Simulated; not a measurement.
# Ti3Mo: which structure is lowest, part 2 of 4

Which of 2 starting structures gives the lowest energy for Ti3Mo? Each is relaxed alike.

DFT PBE, scalar-relativistic, plane waves, PAW. The steps go on from the part before.

### 3 Rough relaxation on the coarse mesh (candidate A)

The input, input.yaml:

```yaml
crystal:
  lattice:
    - [3.8484023875, 0.0, 0.0]
    - [0.0, 3.8484023875, 0.0]
    - [0.0, 0.0, 3.8484023875]
  atoms:
    - { symbol: Ti, position: [0.0, 0.5, 0.5] }
    - { symbol: Ti, position: [0.5, 0.0, 0.5] }
    - { symbol: Ti, position: [0.5, 0.5, 0.0] }
    - { symbol: Mo, position: [0.0, 0.0, 0.0] }
basis:
  ecutwfc: 420
kpoints:
  mp_grid: { grid: [4, 4, 4] }
hamiltonian:
  xc: pbe
scf:
  occupations: { method: gaussian, width: 0.1 }
  lower_state_search: "off"
output:
  forces: true
  stress: true
  eigenvalues: true
relax:
  adjacent_minimum: "off"
  f_tol: 0.04
  max_steps: 70
  cell: { stress_tol: 0.4 }
```

Launch:

```sh
> dft run input.yaml --threads 1 --pin off --max-ram 2560MiB --backend cpu --events-out ev --progress --plain --runs-dir out
```

Standard output:

```text
Warning: RAYON_NUM_THREADS=1 ignored (pool sized by the plan → 1); use --threads N
Engine: dft, x86_64-unknown-linux-gnu
Pseudopotentials: kind: paw
Pseudopotential: Ti, paw, valence charge 12, recommended cutoff 420 eV (normal), Ti.paw
Pseudopotential: Mo, paw, valence charge 14, recommended cutoff 420 eV (normal), Mo.paw
Functional definition: PBE
  parameter kappa = 0.804
  parameter beta = 0.06672455060314922
  exchange = pbe_x(kappa = kappa, mu = beta*pi^2/3)
  correlation = pbe_c(beta = beta)
Crystal: 4 atoms, lattice volume = 56.996 Å³
Basis set: ecut = 420 eV, 1141 PW (Γ), exchange–correlation on 54×54×54 points (8 copies of the dense FFT grid, shifted against one another)
Bands: 30, of which v1, the nominal top of the filled ones, is band 25 counted from 1 (24 counted from 0)
Symmetry: 48 space group operations
Space group: Pm-3m (ITA 221), of the structure as read, at distance tolerance 3.8e-5 Å
k-points: 10 of 64
Non-local potential: Ti, projectors of the file, l = 0: 3, l = 1: 2, l = 2: 3, l = 3: 1
Non-local potential: Mo, projectors of the file, l = 0: 3, l = 1: 2, l = 2: 2, l = 3: 1
PAW form: soft (Blöchl's): semilocal exchange-correlation on the pseudo side does not see the compensation charge
PAW one-centre angular grid: Ti, 590 points (default); XC on 64 Gauss nodes
PAW one-centre angular grid: Mo, 590 points (default); XC on 64 Gauss nodes
Initial density: superposition of atomic densities (neutral atoms: chi_scale 0, normalization atom), corrected by the library's trained network
Initial wavefunctions: pseudopotential atomic-orbital guess
Functional: x = pbe(κ = 0.804, μ = 0.2195149727645171), c = pbe(β = 0.06672455060314922)
SCF iter   1: F=—  HF=-12453.803960 eV  |F-HF|=—  |Δ(HF+E_count)|=         —  Δρ=9.11e-3  dr2=9.19e-2  ethr=1.77e-3  ⟨swp⟩=3.9  Hψ=985  notcnv=0
preconditioner: auto → Kerker (q_TF=auto, 2.669 Å⁻¹)  [metal: Δε(μ)=0.021 eV  Ē_g=3.154 eV  σ=0.100 eV  W_gap=0.12  n_scr=18 (ndim 8)  ℏωp=20.9 eV  f_vac=0.000  D(μ)=6.54/eV (n_scr^D=80)]
SCF iter   2: F=—  HF=-12453.797919 eV  |F-HF|=—  |Δ(HF+E_count)|=   6.04e-3  Δρ=4.17e-3  dr2=1.87e-2  ethr=1.84e-4  ⟨swp⟩=1.1  Hψ=381  notcnv=0
SCF iter   3: F=—  HF=-12453.796412 eV  |F-HF|=—  |Δ(HF+E_count)|=   1.51e-3  Δρ=6.29e-4  dr2=1.38e-4  ethr=3.73e-5  ⟨swp⟩=2.0  Hψ=344  notcnv=0
SCF iter   4: F=—  HF=-12453.796436 eV  |F-HF|=—  |Δ(HF+E_count)|=   2.47e-5  Δρ=7.29e-5  dr2=1.46e-6  ethr=2.75e-7  ⟨swp⟩=2.5  Hψ=476  notcnv=0
SCF iter   5: F=—  HF=-12453.796484 eV  |F-HF|=—  |Δ(HF+E_count)|=   4.79e-5  Δρ=1.83e-5  dr2=1.28e-7  ethr=2.92e-9  ⟨swp⟩=2.3  Hψ=456  notcnv=0
SCF iter   6: F=-12453.796484 eV  HF=-12453.796484 eV  |F-HF|=7.60e-9  |Δ(HF+E_count)|=   1.36e-8  Δρ=4.64e-6  dr2=1.19e-8  ethr=2.00e-10  ⟨swp⟩=5.4  Hψ=1034  notcnv=0
SCF 1 converged in 6 iterations: F = -12453.796484 eV  dr2 = 1.19e-8
relax step   1: F+E_penalty+E_count = -12453.79648410 eV  Δ(F+E_penalty+E_count) = +0.000e0 eV  max|allowed force component| = 2.873e-29 eV/Å  Δτ_max = 0.0000 Å  P = +28.565 GPa  Ω = 56.996 Å³  (6 SCF iters, dr2 threshold 1.00e-7 eV, accepted)
Crystal: 4 atoms, lattice volume = 65.744 Å³
Basis set: ecut = 420 eV, 1309 PW (Γ), exchange–correlation on 54×54×54 points (8 copies of the dense FFT grid, shifted against one another)
Initial density: handed on by an earlier stage of this run
Initial wavefunctions: those handed on with the density
SCF iter   1: F=—  HF=-12454.719234 eV  |F-HF|=—  |Δ(HF+E_count)|=         —  Δρ=3.38e-2  dr2=1.91e0  ethr=3.10e-3  ⟨swp⟩=8.6  Hψ=1265  notcnv=0
preconditioner: auto → Kerker (q_TF=auto, 2.607 Å⁻¹)  [metal: Δε(μ)=0.039 eV  Ē_g=2.809 eV  σ=0.100 eV  W_gap=0.21  n_scr=18 (ndim 8)  ℏωp=19.4 eV  f_vac=0.000  D(μ)=6.72/eV (n_scr^D=80)]
SCF iter   2: F=—  HF=-12454.607066 eV  |F-HF|=—  |Δ(HF+E_count)|=   1.12e-1  Δρ=1.34e-2  dr2=3.19e-1  ethr=3.10e-3  ⟨swp⟩=1.6  Hψ=396  notcnv=0  defer=2
SCF iter   3: F=—  HF=-12454.583149 eV  |F-HF|=—  |Δ(HF+E_count)|=   2.39e-2  Δρ=2.16e-3  dr2=6.24e-3  ethr=6.37e-4  ⟨swp⟩=2.0  Hψ=346  notcnv=0  defer=3
SCF iter   4: F=—  HF=-12454.582796 eV  |F-HF|=—  |Δ(HF+E_count)|=   3.53e-4  Δρ=5.86e-4  dr2=2.65e-4  ethr=1.25e-5  ⟨swp⟩=2.0  Hψ=379  notcnv=0  defer=3
SCF iter   5: F=—  HF=-12454.582651 eV  |F-HF|=—  |Δ(HF+E_count)|=   1.45e-4  Δρ=1.37e-4  dr2=1.55e-5  ethr=5.31e-7  ⟨swp⟩=2.2  Hψ=405  notcnv=0  defer=5
SCF iter   6: F=—  HF=-12454.582646 eV  |F-HF|=—  |Δ(HF+E_count)|=   4.78e-6  Δρ=3.74e-5  dr2=1.77e-6  ethr=3.10e-8  ⟨swp⟩=2.1  Hψ=392  notcnv=0  defer=5
SCF iter   7: F=-12454.582646 eV  HF=-12454.582646 eV  |F-HF|=1.25e-8  |Δ(HF+E_count)|=   4.18e-7  Δρ=8.79e-6  dr2=4.29e-8  ethr=8.00e-10  ⟨swp⟩=7.3  Hψ=1358  notcnv=0
SCF 2 converged in 7 iterations: F = -12454.582646 eV  dr2 = 4.29e-8
relax step   2: F+E_penalty+E_count = -12454.58264588 eV  Δ(F+E_penalty+E_count) = -7.862e-1 eV  max|allowed force component| = 1.150e-28 eV/Å  Δτ_max = 0.0000 Å  P = +2.554 GPa  Ω = 65.744 Å³  energy of the carried Pulay correction = -1.811e-3 eV  (7 SCF iters, dr2 threshold 4.00e-7 eV, accepted)
Crystal: 4 atoms, lattice volume = 66.749 Å³
iter 1 solved again at ethr=3.37e-5 eV; its pass at ethr=3.10e-3 eV (dr2=1.68e-2 eV) is discarded
SCF iter   1: F=—  HF=-12454.592952 eV  |F-HF|=—  |Δ(HF+E_count)|=         —  Δρ=3.15e-3  dr2=1.68e-2  ethr=3.37e-5  ⟨swp⟩=1.0  Hψ=1587  notcnv=0
preconditioner: auto → Kerker (q_TF=auto, 2.600 Å⁻¹)  [metal: Δε(μ)=0.061 eV  Ē_g=2.714 eV  σ=0.100 eV  W_gap=0.33  n_scr=18 (ndim 8)  ℏωp=19.3 eV  f_vac=0.000  D(μ)=5.98/eV (n_scr^D=80)]
SCF iter   2: F=—  HF=-12454.591746 eV  |F-HF|=—  |Δ(HF+E_count)|=   1.21e-3  Δρ=1.10e-3  dr2=2.13e-3  ethr=3.36e-5  ⟨swp⟩=1.6  Hψ=312  notcnv=0
SCF iter   3: F=—  HF=-12454.591572 eV  |F-HF|=—  |Δ(HF+E_count)|=   1.73e-4  Δρ=1.96e-4  dr2=2.71e-5  ethr=4.27e-6  ⟨swp⟩=2.0  Hψ=341  notcnv=0
SCF iter   4: F=—  HF=-12454.591450 eV  |F-HF|=—  |Δ(HF+E_count)|=   1.23e-4  Δρ=3.05e-5  dr2=7.15e-7  ethr=5.41e-8  ⟨swp⟩=2.1  Hψ=492  notcnv=0
iter 5 did not close the SCF: its close was put off for the readings that it lacked (scf_convergence_deferred on its scf_iter line)
SCF iter   5: F=-12454.591449 eV  HF=-12454.591449 eV  |F-HF|=5.44e-8  |Δ(HF+E_count)|=   1.11e-7  Δρ=9.98e-6  dr2=8.03e-8  ethr=1.43e-9  ⟨swp⟩=2.2  Hψ=422  notcnv=0
SCF iter   6: F=-12454.591449 eV  HF=-12454.591449 eV  |F-HF|=2.07e-9  |Δ(HF+E_count)|=   2.55e-8  Δρ=2.56e-6  dr2=4.98e-9  ethr=1.61e-10  ⟨swp⟩=2.1  Hψ=960  notcnv=0
SCF 3 converged in 6 iterations: F = -12454.591449 eV  dr2 = 4.98e-9
relax step   3: F+E_penalty+E_count = -12454.59144946 eV  Δ(F+E_penalty+E_count) = -8.804e-3 eV  max|allowed force component| = 1.065e-29 eV/Å  Δτ_max = 0.0000 Å  P = +0.337 GPa  Ω = 66.749 Å³  energy of the carried Pulay correction = -2.003e-3 eV  (6 SCF iters, dr2 threshold 4.00e-7 eV, accepted)
Basis set: ecut = 420 eV, 1309 PW (Γ), exchange–correlation on 60×60×60 points (8 copies of the dense FFT grid, shifted against one another)
Initial wavefunctions: pseudopotential atomic-orbital guess (no wavefunctions were taken with the density)
iter 1 solved again at ethr=1.03e-7 eV; its pass at ethr=3.10e-3 eV (dr2=5.13e-5 eV) is discarded
SCF iter   1: F=—  HF=-12454.594590 eV  |F-HF|=—  |Δ(HF+E_count)|=         —  Δρ=5.28e-4  dr2=5.79e-6  ethr=1.03e-7  ⟨swp⟩=3.1  Hψ=1729  notcnv=0
preconditioner: auto → Kerker (q_TF=auto, 2.600 Å⁻¹)  [metal: Δε(μ)=0.066 eV  Ē_g=2.711 eV  σ=0.100 eV  W_gap=0.36  n_scr=18 (ndim 8)  ℏωp=19.3 eV  f_vac=0.000  D(μ)=5.99/eV (n_scr^D=80)]
SCF iter   2: F=—  HF=-12454.594725 eV  |F-HF|=—  |Δ(HF+E_count)|=   1.35e-4  Δρ=2.71e-4  dr2=2.08e-6  ethr=1.16e-8  ⟨swp⟩=3.0  Hψ=554  notcnv=0
SCF iter   3: F=—  HF=-12454.594825 eV  |F-HF|=—  |Δ(HF+E_count)|=   1.00e-4  Δρ=1.90e-5  dr2=2.72e-8  ethr=4.16e-9  ⟨swp⟩=2.5  Hψ=478  notcnv=0
SCF iter   4: F=—  HF=-12454.594825 eV  |F-HF|=—  |Δ(HF+E_count)|=   4.01e-7  Δρ=2.16e-6  dr2=3.78e-9  ethr=5.43e-11  ⟨swp⟩=2.9  Hψ=564  notcnv=0
iter 5 did not close the SCF: its close was put off for the readings that it lacked (scf_convergence_deferred on its scf_iter line)
SCF iter   5: F=-12454.594825 eV  HF=-12454.594825 eV  |F-HF|=2.55e-11  |Δ(HF+E_count)|=   1.79e-9  Δρ=4.41e-7  dr2=1.03e-10  ethr=7.56e-12  ⟨swp⟩=2.0  Hψ=384  notcnv=0
SCF iter   6: F=-12454.594825 eV  HF=-12454.594825 eV  |F-HF|=0.00e0  |Δ(HF+E_count)|=  8.19e-11  Δρ=6.83e-8  dr2=4.17e-12  ethr=1.00e-12  ⟨swp⟩=2.3  Hψ=854  notcnv=0
SCF 4 converged in 6 iterations: F = -12454.594825 eV  dr2 = 4.17e-12
relax step   4: F+E_penalty+E_count = -12454.59482533 eV  Δ(F+E_penalty+E_count) = -3.376e-3 eV  max|allowed force component| = 3.944e-30 eV/Å  Δτ_max = 0.0000 Å  P = +0.462 GPa  Ω = 66.749 Å³  stress off target by 4.62e-1 GPa  SCF on the basis re-selected at this cell (its energy is not comparable with the rows above)  (6 SCF iters)
basis re-selected at this cell: Δ(F+E_penalty+E_count) = -3.376e-3 eV, ΔP = +0.125 GPa vs the last step (what re-selecting the basis moved, of the pressure what is left beyond the Pulay correction that the steps carried, after the strain that the cell walked since its last selection, with what the two solves' SCF thresholds leave and, on support functions, any second-order correction that the steps lacked; it is no measure of the basis error at this ecutwfc). The dense FFT grid was sized anew with the basis: this SCF ran on 30×30×30 points, the steps before it on 27×27×27, so part of this shift can come from that change (see relax.cell in the input reference). This SCF's stress stands 4.62e-1 GPa from its target on what of the cell is left free (relax.cell.stress_tol is 4.00e-1 GPa) and its largest allowed force component is 3.94e-30 eV/Å (relax.f_tol is 4.00e-2 eV/Å): not within both, so this SCF does not close the relaxation
Crystal: 4 atoms, lattice volume = 66.963 Å³
Basis set: ecut = 420 eV, 1357 PW (Γ), exchange–correlation on 60×60×60 points (8 copies of the dense FFT grid, shifted against one another)
iter 1 solved again at ethr=1.47e-6 eV; its pass at ethr=3.10e-3 eV (dr2=7.37e-4 eV) is discarded
SCF iter   1: F=—  HF=-12454.595294 eV  |F-HF|=—  |Δ(HF+E_count)|=         —  Δρ=6.53e-4  dr2=7.23e-4  ethr=1.47e-6  ⟨swp⟩=1.0  Hψ=1262  notcnv=0
preconditioner: auto → Kerker (q_TF=auto, 2.599 Å⁻¹)  [metal: Δε(μ)=0.067 eV  Ē_g=2.704 eV  σ=0.100 eV  W_gap=0.36  n_scr=18 (ndim 8)  ℏωp=19.3 eV  f_vac=0.000  D(μ)=6.04/eV (n_scr^D=80)]
SCF iter   2: F=—  HF=-12454.595250 eV  |F-HF|=—  |Δ(HF+E_count)|=   4.41e-5  Δρ=2.34e-4  dr2=9.88e-5  ethr=1.45e-6  ⟨swp⟩=1.3  Hψ=307  notcnv=0
SCF iter   3: F=—  HF=-12454.595117 eV  |F-HF|=—  |Δ(HF+E_count)|=   1.33e-4  Δρ=4.14e-5  dr2=7.82e-7  ethr=1.98e-7  ⟨swp⟩=2.0  Hψ=359  notcnv=0
iter 4 did not close the SCF: its close was put off for the readings that it lacked (scf_convergence_deferred on its scf_iter line)
SCF iter   4: F=-12454.595117 eV  HF=-12454.595117 eV  |F-HF|=2.04e-7  |Δ(HF+E_count)|=  4.93e-10  Δρ=1.24e-5  dr2=2.38e-7  ethr=1.56e-9  ⟨swp⟩=2.2  Hψ=546  notcnv=0
iter 5 did not close the SCF: its close was put off for the readings that it lacked (scf_convergence_deferred on its scf_iter line)
SCF iter   5: F=-12454.595117 eV  HF=-12454.595117 eV  |F-HF|=8.29e-9  |Δ(HF+E_count)|=   2.92e-8  Δρ=3.49e-6  dr2=1.30e-8  ethr=4.75e-10  ⟨swp⟩=2.1  Hψ=362  notcnv=0
SCF iter   6: F=-12454.595117 eV  HF=-12454.595117 eV  |F-HF|=3.31e-9  |Δ(HF+E_count)|=   1.72e-9  Δρ=1.63e-6  dr2=3.77e-9  ethr=2.60e-11  ⟨swp⟩=2.0  Hψ=797  notcnv=0
SCF 5 converged in 6 iterations: F = -12454.595117 eV  dr2 = 3.77e-9
relax step   5: F+E_penalty+E_count = -12454.59511717 eV  Δ(F+E_penalty+E_count) = -2.918e-4 eV  max|allowed force component| = 6.114e-30 eV/Å  Δτ_max = 0.0000 Å  P = +0.020 GPa  Ω = 66.963 Å³  energy of the carried Pulay correction = -2.852e-5 eV  (6 SCF iters, dr2 threshold 4.00e-7 eV, accepted)
iter 1 solved again at ethr=9.88e-8 eV; its pass at ethr=3.10e-3 eV (dr2=4.94e-5 eV) is discarded
SCF iter   1: F=—  HF=-12454.595232 eV  |F-HF|=—  |Δ(HF+E_count)|=         —  Δρ=9.99e-5  dr2=1.42e-7  ethr=9.88e-8  ⟨swp⟩=3.1  Hψ=1727  notcnv=0
preconditioner: auto → Kerker (q_TF=auto, 2.599 Å⁻¹)  [metal: Δε(μ)=0.066 eV  Ē_g=2.703 eV  σ=0.100 eV  W_gap=0.36  n_scr=18 (ndim 8)  ℏωp=19.3 eV  f_vac=0.000  D(μ)=6.05/eV (n_scr^D=80)]
SCF iter   2: F=—  HF=-12454.595117 eV  |F-HF|=—  |Δ(HF+E_count)|=   1.15e-4  Δρ=5.07e-5  dr2=3.59e-8  ethr=2.84e-10  ⟨swp⟩=2.0  Hψ=463  notcnv=0
iter 3 did not close the SCF: its close was put off for the readings that it lacked (scf_convergence_deferred on its scf_iter line)
SCF iter   3: F=-12454.595121 eV  HF=-12454.595121 eV  |F-HF|=2.76e-10  |Δ(HF+E_count)|=   4.06e-6  Δρ=6.16e-7  dr2=8.20e-11  ethr=7.17e-11  ⟨swp⟩=1.0  Hψ=300  notcnv=0
iter 4 did not close the SCF: its close was put off for the readings that it lacked (scf_convergence_deferred on its scf_iter line)
SCF iter   4: F=-12454.595121 eV  HF=-12454.595121 eV  |F-HF|=3.64e-12  |Δ(HF+E_count)|=  3.35e-10  Δρ=1.49e-7  dr2=9.39e-12  ethr=1.00e-12  ⟨swp⟩=1.1  Hψ=301  notcnv=0
iter 5 did not close the SCF: its close was put off for the readings that it lacked (scf_convergence_deferred on its scf_iter line)
SCF iter   5: F=-12454.595121 eV  HF=-12454.595121 eV  |F-HF|=0.00e0  |Δ(HF+E_count)|=  3.64e-12  Δρ=4.71e-8  dr2=2.55e-12  ethr=1.00e-12  ⟨swp⟩=1.0  Hψ=300  notcnv=0
iter 6 did not close the SCF: its close was put off for the readings that it lacked (scf_convergence_deferred on its scf_iter line)
SCF iter   6: F=-12454.595121 eV  HF=-12454.595121 eV  |F-HF|=5.46e-12  |Δ(HF+E_count)|=  1.82e-12  Δρ=9.75e-9  dr2=7.53e-14  ethr=1.00e-12  ⟨swp⟩=1.0  Hψ=300  notcnv=0
SCF iter   7: F=-12454.595121 eV  HF=-12454.595121 eV  |F-HF|=3.64e-12  |Δ(HF+E_count)|=  1.82e-12  Δρ=4.77e-9  dr2=3.96e-15  ethr=1.00e-12  ⟨swp⟩=1.3  Hψ=656  notcnv=0
SCF 6 converged in 7 iterations: F = -12454.595121 eV  dr2 = 3.96e-15
relax step   6: F+E_penalty+E_count = -12454.59512120 eV  Δ(F+E_penalty+E_count) = -4.028e-6 eV  max|allowed force component| = 1.652e-29 eV/Å  Δτ_max = 0.0000 Å  P = +0.020 GPa  Ω = 66.963 Å³  stress off target by 2.05e-2 GPa  SCF on the basis re-selected at this cell (its energy is not comparable with the rows above)  (7 SCF iters)
basis re-selected at this cell: Δ(F+E_penalty+E_count) = -4.028e-6 eV, ΔP = +0.000 GPa vs the last step (what re-selecting the basis moved, of the pressure what is left beyond the Pulay correction that the steps carried, after the strain that the cell walked since its last selection, with what the two solves' SCF thresholds leave and, on support functions, any second-order correction that the steps lacked; it is no measure of the basis error at this ecutwfc). This SCF's stress stands 2.05e-2 GPa from its target on what of the cell is left free (relax.cell.stress_tol is 4.00e-1 GPa) and its largest allowed force component is 1.65e-29 eV/Å (relax.f_tol is 4.00e-2 eV/Å): within both
SCF converged after 7 iterations
Free energy (F): -12454.595121 eV
Harris-Foulkes:  -12454.595121 eV  (|F-HF|=3.64e-12)
Internal energy: -12454.564882 eV  (E = F + TS)
E sigma→0 (E₀):  -12454.580001 eV
Entropy (-TS):   -0.030240 eV (-7.560 meV/atom)
Fermi energy:    15.252544 eV
--- Per-component energies (eV) ---
  E_band       = -533.054035
  E_kinetic    = 1258.997772
  E_local      = -3228.819634  (includes V_loc(G=0)·N_el)
  E_nonlocal   = 167.491523
  E_hartree    = 1260.406409
  E_xc         = -475.860455
  E_vxc        = -594.790453  (∫ρ·V_xc dr)
  E_paw        = -6344.159932  (= ΣΔE_a)
  E_vpaw       = -656.746471  (= ΣTr[D̂ρ^β])
  E_aug_tail   = 0.000409  (compensation charges beyond the density's cutoff)
  E_ewald      = -5092.620974
  E_smearing   = -0.030240  (= −TS)
  E_closure    = 0.000000  (closes the sum)
  Σ components = -12454.595121   (vs F -12454.595121, Δ=0.00e0)
--- Forces (eV/Å), atoms counted from 1 ---
  atom   1  Ti     0.00000000     0.00000000    -0.00000000
  atom   2  Ti    -0.00000000     0.00000000    -0.00000000
  atom   3  Ti     0.00000000     0.00000000     0.00000000
  atom   4  Mo     0.00000000     0.00000000    -0.00000000
  max |Σ_I F_I| component: 2.23e-29 eV/Å
--- Stress (GPa, compression-positive) ---
        0.020496      -0.000000      -0.000000
       -0.000000       0.020496       0.000000
       -0.000000       0.000000       0.020496
  P = ⅓ Tr σ = 0.0205 GPa (0.205 kbar)
--- Band table (eV; the first three rows and the last of 10) ---
  k-point 0: bands = ["-45.2162", "-41.4987", "-41.3596", "-41.3596", "-19.3704", "-19.3704", "-19.3704", "-17.9011", "-17.9011", "-17.9011", "-17.6417", "-17.6417", "-17.6417", "-17.4348", "-17.4348", "-17.4348", "8.8964", "11.6669", "11.6669", "12.3922", "12.6822", "12.6822", "12.6822", "15.7193", "15.7193", "15.7193", "17.5917", "17.5917", "18.3303", "18.3303"]
  k-point 1: bands = ["-45.2154", "-41.4818", "-41.3776", "-41.3594", "-19.3549", "-19.3549", "-19.3499", "-17.8796", "-17.8796", "-17.8577", "-17.6524", "-17.6524", "-17.6478", "-17.5246", "-17.4663", "-17.4663", "9.5955", "11.9651", "12.0977", "12.7817", "12.9930", "13.0861", "13.0861", "15.2042", "15.9666", "15.9666", "16.4260", "16.4260", "16.8209", "17.0663"]
  k-point 2: bands = ["-45.2145", "-41.4545", "-41.4059", "-41.3592", "-19.3390", "-19.3390", "-19.3289", "-17.8574", "-17.8574", "-17.7455", "-17.6835", "-17.6579", "-17.6579", "-17.6540", "-17.5041", "-17.5041", "11.0720", "11.4255", "12.6470", "13.5479", "13.5500", "13.9374", "13.9374", "14.4552", "14.7851", "14.7851", "15.6782", "16.3117", "16.9323", "16.9323"]
  k-point 9: bands = ["-45.2127", "-41.4058", "-41.4058", "-41.4058", "-19.4149", "-19.4149", "-19.4149", "-18.1169", "-17.8134", "-17.8134", "-17.8134", "-17.4743", "-17.4743", "-17.4743", "-17.4604", "-17.4604", "11.8630", "11.8630", "11.8630", "12.3541", "15.0000", "15.0000", "15.5649", "15.5649", "15.5649", "15.8347", "15.8618", "15.8618", "15.8618", "16.1098"]
--- Relaxed structure (4 steps of the walk, 4 accepted, 2 SCFs on fresh bases) ---
  F+E_penalty+E_count = -12454.59512120 eV   max|allowed force component| = 1.652e-29 eV/Å   (the final SCF, on the basis selected at the relaxed cell)
  cell:  # Å, volume = 66.9626 Å³
    - [4.060791771742163, -2.8888949165808546e-34, -1.0271626370065257e-33]
    - [-2.8888949165808546e-34, 4.0607917717421635, 2.5679065925163143e-34]
    - [-8.9876730738071e-34, 2.5679065925163143e-34, 4.060791771742163]
  atoms:
    - { symbol: Ti, position: [-9.774398682520449e-36, 0.5, 0.5] }
    - { symbol: Ti, position: [0.5, -1.8897170786075584e-36, 0.5] }
    - { symbol: Ti, position: [0.5, 0.5, 5.2130126307729925e-37] }
    - { symbol: Mo, position: [-5.603988578050596e-36, -3.9749221309125264e-36, -5.213012630711442e-37] }
```

Wall time 14 s (1 thread of Intel Xeon at 2.70GHz, shared host); peak memory 0.37 GiB.

The steps of the relaxation:

| step | E - E(step 1) (eV/cell) | largest force component (eV/Å) | pressure (GPa) | volume (Å³) |
| --- | --- | --- | --- | --- |
| 1 | 0.0000 | 0.0000 | 28.57 | 57.00 |
| 2 | -0.7862 | 0.0000 | 2.55 | 65.74 |
| 3 | -0.7950 | 0.0000 | 0.34 | 66.75 |
| 4 | -0.7983 | 0.0000 | 0.46 | 66.75 |
| 5 | -0.7986 | 0.0000 | 0.02 | 66.96 |
| 6 | -0.7986 | 0.0000 | 0.02 | 66.96 |

Step 1 is the start. Steps 4, 6 each repeat the geometry before them on a plane-wave basis chosen anew, so the energy can jump there without any move.

|  | before | after | change |
| --- | --- | --- | --- |
| a (Å) | 3.848 | 4.061 | +5.5 % |
| b (Å) | 3.848 | 4.061 | +5.5 % |
| c (Å) | 3.848 | 4.061 | +5.5 % |
| volume (Å³/atom) | 14.25 | 16.74 | +17.5 % |
| shortest distance (Å) | 2.721 | 2.871 | +5.5 % |
| space group (0.01 Å) | Pm-3m | Pm-3m | same |

The run keeps the 48 symmetry operations of the start, so it could not have lowered the symmetry.

[end of part 2 of 4]
